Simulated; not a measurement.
# Na3Sb3Au: a trial structure relaxed, part 3 of 3

Aim: relax a trial structure of Na3Sb3Au and see where it ends.

DFT PBE, scalar-relativistic, plane waves, PAW. The steps go on from the part before.

## 4. Relaxation on the finer mesh

The end of the coarse run is made exact in the group found at a tolerance of 0.06 Å and reduced to its primitive cell.

Input file input.yaml:

```yaml
crystal:
  lattice:
    - [5.9789469485, 0.0, 0.0]
    - [0.0, 5.9789469485, 0.0]
    - [0.0, 0.0, 5.9789469485]
  atoms:
    - { symbol: Na, position: [0.5, 0.5, 0.0] }
    - { symbol: Na, position: [0.0, 0.5, 0.5] }
    - { symbol: Na, position: [0.5, 0.0, 0.5] }
    - { symbol: Sb, position: [0.5, 0.0, 0.0] }
    - { symbol: Sb, position: [0.0, 0.5, 0.0] }
    - { symbol: Sb, position: [0.0, 0.0, 0.5] }
    - { symbol: Au, position: [0.5, 0.5, 0.5] }
basis:
  ecutwfc: 420
kpoints:
  mp_grid: { grid: [6, 6, 6] }
hamiltonian:
  xc: pbe
scf:
  occupations: { method: gaussian, width: 0.1 }
output:
  forces: true
  stress: true
  eigenvalues: true
  write_density: true
  write_potential: true
  elf: true
  volumetric_format: npy
relax:
  adjacent_minimum: "off"
  f_tol: 0.01
  max_steps: 80
  cell: { stress_tol: 0.05 }
```

Command:

```bash
$ dft run input.yaml --threads 1 --pin off --max-ram 2048MiB --backend cpu --events-out ev --progress --plain --runs-dir out
```

The program printed:

```text
Warning: RAYON_NUM_THREADS=1 ignored (pool sized by the plan → 1); use --threads N
Engine: dft, x86_64-unknown-linux-gnu
Pseudopotentials: kind: paw
Pseudopotential: Na, paw, valence charge 9, recommended cutoff 420 eV (normal), Na.paw
Pseudopotential: Sb, paw, valence charge 15, recommended cutoff 420 eV (normal), Sb.paw
Pseudopotential: Au, paw, valence charge 19, recommended cutoff 420 eV (normal), Au.paw
Functional definition: PBE
  parameter kappa = 0.804
  parameter beta = 0.06672455060314922
  exchange = pbe_x(kappa = kappa, mu = beta*pi^2/3)
  correlation = pbe_c(beta = beta)
Crystal: 7 atoms, lattice volume = 213.734 Å³
Basis set: ecut = 420 eV, 4139 PW (Γ), exchange–correlation on 80×80×80 points (8 copies of the dense FFT grid, shifted against one another)
Bands: 55, of which v1, the nominal top of the filled ones, is band 46 counted from 1 (45 counted from 0)
Symmetry: 48 space group operations
Space group: Pm-3m (ITA 221), of the structure as read, at distance tolerance 6.0e-5 Å
k-points: 20 of 216
Non-local potential: Na, projectors of the file, l = 0: 3, l = 1: 2, l = 2: 1
Non-local potential: Sb, projectors of the file, l = 0: 2, l = 1: 2, l = 2: 2, l = 3: 2
Non-local potential: Au, projectors of the file, l = 0: 3, l = 1: 2, l = 2: 2, l = 3: 1
PAW form: soft (Blöchl's): semilocal exchange-correlation on the pseudo side does not see the compensation charge
PAW one-centre angular grid: Na, 110 points (default); XC on 64 Gauss nodes
PAW one-centre angular grid: Sb, 590 points (default); XC on 64 Gauss nodes
PAW one-centre angular grid: Au, 590 points (default); XC on 64 Gauss nodes
Initial density: superposition of atomic densities (neutral atoms: chi_scale 0, normalization atom), corrected by the library's trained network
Initial wavefunctions: pseudopotential atomic-orbital guess
Functional: x = pbe(κ = 0.804, μ = 0.2195149727645171), c = pbe(β = 0.06672455060314922)
SCF iter   1: F=—  HF=-37059.574781 eV  |F-HF|=—  |Δ(HF+E_count)|=         —  Δρ=3.09e-3  dr2=9.36e-2  ethr=1.77e-3  ⟨swp⟩=8.2  Hψ=4254  notcnv=0  defer=13
preconditioner: auto → LDOS  [metal: Δε(μ)=0.031 eV  Ē_g=6.590 eV  σ=0.100 eV  W_gap=0.18  n_scr=56 (ndim 8)  ℏωp=13.7 eV  f_vac=0.011  D(μ)=5.80/eV (n_scr^D=32)  β→1.0]
SCF iter   2: F=—  HF=-37059.553575 eV  |F-HF|=—  |Δ(HF+E_count)|=   2.12e-2  Δρ=1.77e-3  dr2=6.42e-3  ethr=1.03e-4  ⟨swp⟩=2.0  Hψ=1511  notcnv=0  defer=28
SCF iter   3: F=—  HF=-37059.553390 eV  |F-HF|=—  |Δ(HF+E_count)|=   1.85e-4  Δρ=8.52e-4  dr2=2.77e-3  ethr=7.05e-6  ⟨swp⟩=2.0  Hψ=1935  notcnv=0  defer=28
SCF iter   4: F=—  HF=-37059.552938 eV  |F-HF|=—  |Δ(HF+E_count)|=   4.52e-4  Δρ=3.23e-4  dr2=5.04e-4  ethr=3.04e-6  ⟨swp⟩=2.0  Hψ=1914  notcnv=0  defer=28
SCF iter   5: F=—  HF=-37059.552804 eV  |F-HF|=—  |Δ(HF+E_count)|=   1.34e-4  Δρ=8.73e-5  dr2=3.14e-5  ethr=5.54e-7  ⟨swp⟩=2.0  Hψ=1281  notcnv=0  defer=28
SCF iter   6: F=—  HF=-37059.553594 eV  |F-HF|=—  |Δ(HF+E_count)|=   7.90e-4  Δρ=3.37e-5  dr2=3.43e-6  ethr=3.45e-8  ⟨swp⟩=2.0  Hψ=1500  notcnv=0  defer=28
SCF iter   7: F=—  HF=-37059.553593 eV  |F-HF|=—  |Δ(HF+E_count)|=   8.78e-7  Δρ=7.22e-6  dr2=1.46e-7  ethr=3.77e-9  ⟨swp⟩=2.0  Hψ=1792  notcnv=0  defer=28
SCF iter   8: F=-37059.553593 eV  HF=-37059.553593 eV  |F-HF|=2.10e-9  |Δ(HF+E_count)|=   9.74e-8  Δρ=1.34e-6  dr2=7.09e-9  ethr=1.10e-10  ⟨swp⟩=16.6  Hψ=7679  notcnv=0
SCF 1 converged in 8 iterations: F = -37059.553593 eV  dr2 = 7.09e-9
relax step   1: F+E_penalty+E_count = -37059.55359315 eV  Δ(F+E_penalty+E_count) = +0.000e0 eV  max|allowed force component| = 1.130e-28 eV/Å  Δτ_max = 0.0000 Å  P = +0.106 GPa  Ω = 213.734 Å³  (8 SCF iters, dr2 threshold 1.00e-7 eV, accepted)
Crystal: 7 atoms, lattice volume = 214.470 Å³
Basis set: ecut = 420 eV, 4169 PW (Γ), exchange–correlation on 80×80×80 points (8 copies of the dense FFT grid, shifted against one another)
Initial density: handed on by an earlier stage of this run
Initial wavefunctions: those handed on with the density
iter 1 solved again at ethr=1.38e-7 eV; its pass at ethr=3.10e-3 eV (dr2=1.26e-4 eV) is discarded
SCF iter   1: F=—  HF=-37059.553100 eV  |F-HF|=—  |Δ(HF+E_count)|=         —  Δρ=1.94e-4  dr2=1.88e-4  ethr=1.38e-7  ⟨swp⟩=2.0  Hψ=4694  notcnv=0
preconditioner: auto → LDOS  [metal: Δε(μ)=0.018 eV  Ē_g=6.513 eV  σ=0.100 eV  W_gap=0.10  n_scr=56 (ndim 8)  ℏωp=13.7 eV  f_vac=0.015  D(μ)=6.17/eV (n_scr^D=32)  β→1.0]
SCF iter   2: F=—  HF=-37059.553064 eV  |F-HF|=—  |Δ(HF+E_count)|=   3.58e-5  Δρ=1.46e-4  dr2=3.49e-5  ethr=1.38e-7  ⟨swp⟩=2.0  Hψ=1992  notcnv=0
SCF iter   3: F=—  HF=-37059.553827 eV  |F-HF|=—  |Δ(HF+E_count)|=   7.63e-4  Δρ=5.49e-5  dr2=9.68e-6  ethr=3.84e-8  ⟨swp⟩=2.0  Hψ=2011  notcnv=0
SCF iter   4: F=—  HF=-37059.553824 eV  |F-HF|=—  |Δ(HF+E_count)|=   3.15e-6  Δρ=1.81e-5  dr2=1.19e-6  ethr=1.06e-8  ⟨swp⟩=2.0  Hψ=1255  notcnv=0
SCF iter   5: F=—  HF=-37059.553824 eV  |F-HF|=—  |Δ(HF+E_count)|=   2.89e-7  Δρ=4.67e-6  dr2=5.67e-8  ethr=1.31e-9  ⟨swp⟩=2.0  Hψ=1540  notcnv=0
SCF iter   6: F=-37059.553824 eV  HF=-37059.553824 eV  |F-HF|=2.44e-9  |Δ(HF+E_count)|=  4.22e-10  Δρ=1.44e-6  dr2=3.97e-9  ethr=3.08e-11  ⟨swp⟩=9.3  Hψ=6211  notcnv=0
SCF 2 converged in 6 iterations: F = -37059.553824 eV  dr2 = 3.97e-9
relax step   2: F+E_penalty+E_count = -37059.55382395 eV  Δ(F+E_penalty+E_count) = -2.308e-4 eV  max|allowed force component| = 1.094e-28 eV/Å  Δτ_max = 0.0000 Å  P = +0.030 GPa  Ω = 214.470 Å³  energy of the carried Pulay correction = -7.951e-5 eV  (6 SCF iters, dr2 threshold 2.80e-8 eV, accepted)
Basis set: ecut = 420 eV, 4169 PW (Γ), exchange–correlation on 90×90×90 points (8 copies of the dense FFT grid, shifted against one another)
Initial wavefunctions: pseudopotential atomic-orbital guess (no wavefunctions were taken with the density)
iter 1 solved again at ethr=1.56e-7 eV; its pass at ethr=3.10e-3 eV (dr2=1.42e-4 eV) is discarded
SCF iter   1: F=—  HF=-37059.553346 eV  |F-HF|=—  |Δ(HF+E_count)|=         —  Δρ=1.02e-4  dr2=5.21e-7  ethr=1.56e-7  ⟨swp⟩=3.9  Hψ=6904  notcnv=0
preconditioner: auto → LDOS  [metal: Δε(μ)=0.018 eV  Ē_g=6.509 eV  σ=0.100 eV  W_gap=0.10  n_scr=56 (ndim 8)  ℏωp=13.7 eV  f_vac=0.013  D(μ)=6.17/eV (n_scr^D=32)  β→1.0]
SCF iter   2: F=—  HF=-37059.553887 eV  |F-HF|=—  |Δ(HF+E_count)|=   5.41e-4  Δρ=6.15e-6  dr2=4.52e-8  ethr=5.72e-10  ⟨swp⟩=2.8  Hψ=2025  notcnv=0
SCF iter   3: F=—  HF=-37059.553887 eV  |F-HF|=—  |Δ(HF+E_count)|=   1.74e-8  Δρ=2.63e-6  dr2=6.17e-9  ethr=4.96e-11  ⟨swp⟩=2.0  Hψ=1932  notcnv=0
SCF iter   4: F=—  HF=-37059.553887 eV  |F-HF|=—  |Δ(HF+E_count)|=   8.32e-9  Δρ=4.30e-7  dr2=3.60e-10  ethr=6.78e-12  ⟨swp⟩=2.0  Hψ=1930  notcnv=0
SCF iter   5: F=—  HF=-37059.553887 eV  |F-HF|=—  |Δ(HF+E_count)|=  7.42e-10  Δρ=1.55e-7  dr2=7.21e-11  ethr=1.00e-12  ⟨swp⟩=10.1  Hψ=5465  notcnv=0
SCF iter   6: F=-37059.553887 eV  HF=-37059.553887 eV  |F-HF|=1.46e-11  |Δ(HF+E_count)|=  3.64e-11  Δρ=4.01e-8  dr2=3.50e-12  ethr=1.00e-12  ⟨swp⟩=6.0  Hψ=4422  notcnv=0
SCF 3 converged in 6 iterations: F = -37059.553887 eV  dr2 = 3.50e-12
relax step   3: F+E_penalty+E_count = -37059.55388720 eV  Δ(F+E_penalty+E_count) = -6.326e-5 eV  max|allowed force component| = 1.117e-28 eV/Å  Δτ_max = 0.0000 Å  P = +0.029 GPa  Ω = 214.470 Å³  stress off target by 2.94e-2 GPa  SCF on the basis re-selected at this cell (its energy is not comparable with the rows above)  (6 SCF iters)
basis re-selected at this cell: Δ(F+E_penalty+E_count) = -6.326e-5 eV, ΔP = -0.000 GPa vs the last step (what re-selecting the basis moved, of the pressure what is left beyond the Pulay correction that the steps carried, after the strain that the cell walked since its last selection, with what the two solves' SCF thresholds leave and, on support functions, any second-order correction that the steps lacked; it is no measure of the basis error at this ecutwfc). The dense FFT grid was sized anew with the basis: this SCF ran on 45×45×45 points, the steps before it on 40×40×40, so part of this shift can come from that change (see relax.cell in the input reference). This SCF's stress stands 2.94e-2 GPa from its target on what of the cell is left free (relax.cell.stress_tol is 5.00e-2 GPa) and its largest allowed force component is 1.12e-28 eV/Å (relax.f_tol is 1.00e-2 eV/Å): within both
SCF converged after 6 iterations
Free energy (F): -37059.553887 eV
Harris-Foulkes:  -37059.553887 eV  (|F-HF|=1.46e-11)
Internal energy: -37059.523048 eV  (E = F + TS)
E sigma→0 (E₀):  -37059.538468 eV
Entropy (-TS):   -0.030839 eV (-4.406 meV/atom)
Fermi energy:    5.522235 eV
--- Per-component energies (eV) ---
  E_band       = -1716.212254
  E_kinetic    = 1585.728136
  E_local      = -12337.635792  (includes V_loc(G=0)·N_el)
  E_nonlocal   = 1504.076732
  E_hartree    = 5100.515889
  E_xc         = -755.823637
  E_vxc        = -707.762541  (∫ρ·V_xc dr)
  E_paw        = -24220.281979  (= ΣΔE_a)
  E_vpaw       = -1961.651842  (= ΣTr[D̂ρ^β])
  E_aug_tail   = 0.001304  (compensation charges beyond the density's cutoff)
  E_ewald      = -7936.103702
  E_smearing   = -0.030839  (= −TS)
  E_closure    = -0.000000  (closes the sum)
  Σ components = -37059.553887   (vs F -37059.553887, Δ=0.00e0)
--- Forces (eV/Å), atoms counted from 1 ---
  atom   1  Na    -0.00000000     0.00000000     0.00000000
  atom   2  Na     0.00000000    -0.00000000    -0.00000000
  atom   3  Na     0.00000000     0.00000000     0.00000000
  atom   4  Sb    -0.00000000    -0.00000000    -0.00000000
  atom   5  Sb     0.00000000    -0.00000000    -0.00000000
  atom   6  Sb    -0.00000000     0.00000000     0.00000000
  atom   7  Au     0.00000000     0.00000000     0.00000000
  max |Σ_I F_I| component: 2.20e-28 eV/Å
--- Stress (GPa, compression-positive) ---
        0.029390      -0.000000      -0.000000
       -0.000000       0.029390       0.000000
       -0.000000       0.000000       0.029390
  P = ⅓ Tr σ = 0.0294 GPa (0.294 kbar)
--- Band table (eV; the first three rows and the last of 20) ---
  k-point 0: bands = ["-98.2973", "-49.7610", "-49.7610", "-49.7610", "-45.7724", "-45.7721", "-45.7721", "-23.2252", "-23.2221", "-23.2221", "-23.1857", "-23.1857", "-23.1857", "-23.1785", "-23.1785", "-23.1785", "-23.1020", "-23.1020", "-23.0984", "-23.0836", "-23.0836", "-23.0836", "-17.7199", "-17.7199", "-17.7199", "-17.7184", "-17.7184", "-17.7184", "-17.6826", "-17.6826", "-17.6826", "-3.6607", "-2.4555", "-2.4555", "2.9372", "2.9372", "3.0483", "3.0483", "3.0483", "3.4606", "3.4606", "3.4606", "3.5422", "5.3193", "5.3193", "5.3193", "6.5260", "6.5260", "6.5260", "10.0008", "10.3095", "10.3095", "10.4341", "10.4341", "10.4341"]
  k-point 1: bands = ["-98.2973", "-49.7610", "-49.7610", "-49.7610", "-45.7724", "-45.7721", "-45.7721", "-23.2251", "-23.2223", "-23.2221", "-23.1857", "-23.1852", "-23.1852", "-23.1790", "-23.1790", "-23.1785", "-23.1022", "-23.1019", "-23.0988", "-23.0837", "-23.0837", "-23.0836", "-17.7198", "-17.7198", "-17.7195", "-17.7184", "-17.7184", "-17.7180", "-17.6831", "-17.6827", "-17.6827", "-3.5958", "-2.5408", "-2.4424", "2.9069", "2.9484", "2.9858", "2.9858", "3.0421", "3.0491", "3.6109", "3.6109", "4.1582", "5.2408", "5.2463", "5.2463", "6.2979", "6.4014", "6.4014", "9.5452", "9.9486", "9.9486", "10.3315", "10.5402", "10.6787"]
  k-point 2: bands = ["-98.2973", "-49.7610", "-49.7610", "-49.7610", "-45.7724", "-45.7721", "-45.7721", "-23.2247", "-23.2228", "-23.2223", "-23.1857", "-23.1839", "-23.1839", "-23.1803", "-23.1803", "-23.1785", "-23.1026", "-23.1014", "-23.0996", "-23.0837", "-23.0837", "-23.0836", "-17.7194", "-17.7194", "-17.7187", "-17.7187", "-17.7185", "-17.7172", "-17.6841", "-17.6827", "-17.6827", "-3.4201", "-2.7571", "-2.4158", "2.8046", "2.8439", "2.9062", "2.9062", "2.9749", "3.0507", "3.9516", "3.9516", "4.8408", "4.9383", "4.9383", "5.1038", "5.9621", "6.2926", "6.2926", "8.5307", "9.4710", "9.4710", "10.7575", "10.9425", "11.6455"]
  k-point 19: bands = ["-98.2973", "-49.7610", "-49.7610", "-49.7610", "-45.7721", "-45.7721", "-45.7721", "-23.2237", "-23.2237", "-23.2237", "-23.1827", "-23.1827", "-23.1827", "-23.1816", "-23.1816", "-23.1816", "-23.1024", "-23.1024", "-23.1024", "-23.0850", "-23.0831", "-23.0831", "-17.7234", "-17.7234", "-17.7234", "-17.7111", "-17.7111", "-17.7111", "-17.6908", "-17.6812", "-17.6812", "-2.7878", "-2.7878", "-2.7878", "2.9521", "3.0016", "3.0016", "3.0693", "3.0693", "3.0693", "3.1009", "3.1009", "3.1009", "3.4301", "6.3670", "6.3670", "6.3670", "6.8339", "6.8339", "10.5485", "10.5485", "10.5485", "11.1192", "11.1192", "11.1192"]
--- Relaxed structure (2 steps of the walk, 2 accepted, 1 SCFs on fresh bases) ---
  F+E_penalty+E_count = -37059.55388720 eV   max|allowed force component| = 1.117e-28 eV/Å   (the final SCF, on the basis selected at the relaxed cell)
  cell:  # Å, volume = 214.4700 Å³
    - [5.985799466928071, 1.604941620324387e-35, -6.419766481290786e-35]
    - [1.604941620324387e-35, 5.985799466928071, 0.0]
    - [-6.419766481290786e-35, 0.0, 5.985799466928071]
  atoms:
    - { symbol: Na, position: [0.49999999999999994, 0.49999999999999994, 6.975915893340631e-48] }
    - { symbol: Na, position: [-1.763370549498054e-45, 0.49999999999999994, 0.49999999999999994] }
    - { symbol: Na, position: [0.49999999999999994, -1.0465544317954754e-48, 0.49999999999999994] }
    - { symbol: Sb, position: [0.49999999999999994, -2.0577448455205434e-47, -3.208654034465681e-47] }
    - { symbol: Sb, position: [-7.086967596567018e-46, 0.49999999999999994, 1.674086562632638e-47] }
    - { symbol: Sb, position: [-7.672892746791372e-46, -1.0811809050335784e-47, 0.49999999999999994] }
    - { symbol: Au, position: [0.49999999999999994, 0.49999999999999994, 0.49999999999999994] }
```

It took 54 s on 1 thread of Intel Xeon Platinum 8259CL at 2.50GHz (Skylake/Cascade Lake), shared host; peak memory 0.63 GiB.

The steps of the relaxation:

| step | energy from step 1 (eV/cell) | largest force component (eV/Å) | pressure (GPa) | volume (Å³) |
| --- | --- | --- | --- | --- |
| 1 | 0.0000 | 0.0000 | 0.11 | 213.73 |
| 2 | -0.0002 | 0.0000 | 0.03 | 214.47 |
| 3 | -0.0003 | 0.0000 | 0.03 | 214.47 |

Step 1 is the start. Step 3 repeats the geometry before it on a plane-wave basis chosen anew for that cell, so its energy need not be comparable with the rows above.

|  | before | after | change |
| --- | --- | --- | --- |
| a (Å) | 5.979 | 5.986 | +0.1 % |
| b (Å) | 5.979 | 5.986 | +0.1 % |
| c (Å) | 5.979 | 5.986 | +0.1 % |
| volume (Å³/atom) | 30.53 | 30.64 | +0.3 % |
| shortest distance (Å) | 2.989 | 2.993 | +0.1 % |
| space group (0.01 Å) | Pm-3m | Pm-3m | same |

Forces and stress were held to the start's 48 operations: a distortion of lower symmetry was not tested.

Density in a lattice plane of the grid's cell (edges 5.99 and 5.99 Å, at 0.500 of the third edge), which holds Na and Sb and Au.

Ten even steps from '0' (0.05 e/Å³) to '9' (23.08 e/Å³):
```
541000000013531000000014
110000000000000000000001
000000000000000000000000
000000000000000000000000
000000000000000000000000
000000000000000000000000
000000000000000000000000
000000000011211000000000
531000000124442100000013
862000000135653100000026
531000000124442100000013
000000000011211000000000
000000000000000000000000
000000000000000000000000
000000000000000000000000
000000000000000000000000
000000000000000000000000
110000000000000000000001
541000000013531000000014
962000000026862000000026
```
Columns run along the first of these edges and rows up along the second, over one cell in 24 and 20 even steps from the bottom left corner. Atoms in the plane (fractional): Na at (0.50, 0.00), Na at (1.00, 0.50), Sb at (1.00, 0.00), Au at (0.50, 0.50).

ELF in the same plane.

Ten even steps from '0' (0.00) to '9' (0.81):
```
001457620376567302675410
123568620147774102686532
455677520001210002577655
777875211000000011257877
666642111223332211124666
011111123344444332111111
110001233445554433210001
774101234566666543210147
567300344567876544300376
147400344678987644300474
567300344567876544300376
774101234566666543210147
110001233445554433210001
011111123344444332111111
666642111223332211124666
777875211000000011257877
455677520001210002577655
123568620147774102686532
001457620376567302675410
000357610474147401675300
```
Columns run along the first of these edges and rows up along the second, over one cell in 24 and 20 even steps from the bottom left corner. Atoms in the plane (fractional): Na at (0.50, 0.00), Na at (1.00, 0.50), Sb at (1.00, 0.00), Au at (0.50, 0.50).

Both are smooth fields of the valence electrons: close to the nuclei they are not physical.

The highest ELF values outside the cores: 0.68 on the Sb–Na line, 1.4 Å from Sb; 0.66 beside Sb, off the lines to its neighbours, 1.4 Å from Sb.

## 5. Variant: hubbard.sites [{species: Au, l: d, u_eff: 3.0}], hubbard.double_counting amf, accuracy high, ecutwfc left out

Input file input.yaml:

```yaml
crystal:
  lattice:
    - [5.9857994669, 0.0, 0.0]
    - [0.0, 5.9857994669, 0.0]
    - [0.0, 0.0, 5.9857994669]
  atoms:
    - { symbol: Na, position: [0.5, 0.5, 0.0] }
    - { symbol: Na, position: [0.0, 0.5, 0.5] }
    - { symbol: Na, position: [0.5, 0.0, 0.5] }
    - { symbol: Sb, position: [0.5, 0.0, 0.0] }
    - { symbol: Sb, position: [0.0, 0.5, 0.0] }
    - { symbol: Sb, position: [0.0, 0.0, 0.5] }
    - { symbol: Au, position: [0.5, 0.5, 0.5] }
kpoints:
  mp_grid: { grid: [6, 6, 6] }
hamiltonian:
  xc: pbe
  hubbard: { sites: [{ species: Au, l: d, u_eff: 3.0 }], double_counting: amf }
scf:
  occupations: { method: gaussian, width: 0.1 }
output:
  forces: true
  eigenvalues: true
  stress: true
accuracy: high
```

Command:

```bash
$ dft run input.yaml --threads 1 --pin off --max-ram 2048MiB --backend cpu --events-out ev --progress --plain --runs-dir out
```

The program printed (excerpt; [...] marks lines left out):

```text
Warning: RAYON_NUM_THREADS=1 ignored (pool sized by the plan → 1); use --threads N
Na: projections on atomic orbitals take those of the free atom [He] 2s2 2p6 3s1, of charge +0.00 (hamiltonian.pseudopotentials.projection_atoms); the dataset's partial waves leave at most 1.8e-8 of an orbital's norm unspanned inside its sphere
[...]
  atom   4  Sb    -0.00000000    -0.00000000    -0.00000000
  atom   5  Sb     0.00000000     0.00000000    -0.00000000
  atom   6  Sb     0.00000000     0.00000000     0.00000000
  atom   7  Au     0.00000000    -0.00000000     0.00000000
[...]
--- Stress (GPa, compression-positive) ---
        0.029562       0.000000       0.000000
        0.000000       0.029562       0.000000
        0.000000       0.000000       0.029562
  P = ⅓ Tr σ = 0.0296 GPa (0.296 kbar)
--- Band table (eV; the first three rows and the last of 20) ---
[...]
Occupation matrices written to <dir>
```

It took 28 s on 1 thread of Intel Xeon Platinum 8259CL at 2.50GHz (Skylake/Cascade Lake), shared host; peak memory 0.74 GiB.

```csv
run,ending,energy change,pressure (GPa),gap (eV),force (eV/Å),cycles,time
step 4,converged,0,0.0,0.00,0.00,-,54 s
variant,converged,0.0 meV/atom (U changed: no physical gain or loss),0.0,0.00,0.00,15,28 s
```

Changing the Hubbard U and accuracy level hardly moves the energy: 0.0 meV/atom.

## 6. Outcome

The summary covers parts 1 to 3. Changes of volume or cell count from the first structure of part 1.

| quantity | value |
| --- | --- |
| symmetry at the end (tolerance 0.05 Å) | space group Pm-3m (No. 221) |
| conventional cell | a = 5.986 Å, b = 5.986 Å, c = 5.986 Å, α = 90.00°, β = 90.00°, γ = 90.00° |
| volume | 30.64 Å³/atom |
| energy over the elements | +0.36 eV/atom |
| gap on the mesh | none (metal) |

In words: The space group Pm-3m (No. 221) is kept, and the volume per atom grows by 23.0 % from the first guess. The formation energy is positive, so the separate elements lie lower. No finished test with a distortion of lower symmetry is shown, so the end may be a saddle point. Spin-orbit coupling is left out for Au, Sb.
